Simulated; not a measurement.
# TePtSe: the cost of one run

Method: DFT PBE, scalar-relativistic, plane waves, PAW.

2 further runs of the same task are left out: 1 that didn't finish, 1 set aside as unsound or not needed.

## 1. The starting structure

The structure is trigonal, space group P3m1 (No. 156). Conventional cell: a = 3.953 Å, b = 3.953 Å, c = 5.237 Å, α = 90.00°, β = 90.00°, γ = 120.00°. Te (site symmetry 3m) is surrounded by 3 Pt at 2.67 Å. Pt (site symmetry 3m) has 3 Se at 2.61 Å and 3 Te at 2.67 Å as nearest neighbours. Se (site symmetry 3m) is surrounded by 3 Pt at 2.61 Å.

As a file:

```
CELL_PARAMETERS angstrom
3.95276 0.00000 0.00000
-1.97638 3.42319 0.00000
0.00000 0.00000 5.23710
ATOMIC_POSITIONS crystal
Te 0.33333 0.66667 0.07644
Pt 0.00000 0.00000 0.34163
Se 0.66667 0.33333 0.58193
```

It is the end of an earlier relaxation with the same method, from a database cell with other species swapped in; it needn't be the stable form of this composition. At a tolerance of 0.05 Å it has space group P3m1 (No. 156); it has 23.62 Å³/atom, an uncorrected energy of -0.37 eV/atom over the elements and, on its mesh, gap none (metal).

## 2. Point at V/V0 = 0.97

Contents of input.yaml:

```yaml
crystal:
  lattice:
    - [3.9128269461, 0.0, 0.0]
    - [-1.9564134731, 3.388607536, 0.0]
    - [0.0, 0.0, 5.1841934786]
  atoms:
    - { symbol: Te, position: [0.3333333333, 0.6666666667, 0.0764350625] }
    - { symbol: Pt, position: [0.0, 0.0, 0.3416319117] }
    - { symbol: Se, position: [0.6666666667, 0.3333333333, 0.5819330259] }
basis:
  ecutwfc: 420
kpoints:
  mp_grid: { grid: [12, 12, 10] }
hamiltonian:
  xc: pbe
scf:
  occupations: { method: gaussian, width: 0.1 }
output:
  forces: true
  stress: true
  eigenvalues: true
relax:
  adjacent_minimum: "off"
  f_tol: 0.01
  max_steps: 30
  cell: { stress_tol: 0.1, fix: [volume] }
```

The run is started by

```console
$ dft run input.yaml --threads 1 --pin off --max-ram 2560MiB --backend cpu --events-out ev --progress --plain --runs-dir out
```

Q: Estimate wall time and peak memory on 1 thread of Intel Xeon 6975P-C (Granite Rapids), shared host.

About 83 s, with a peak of 0.58 GiB.
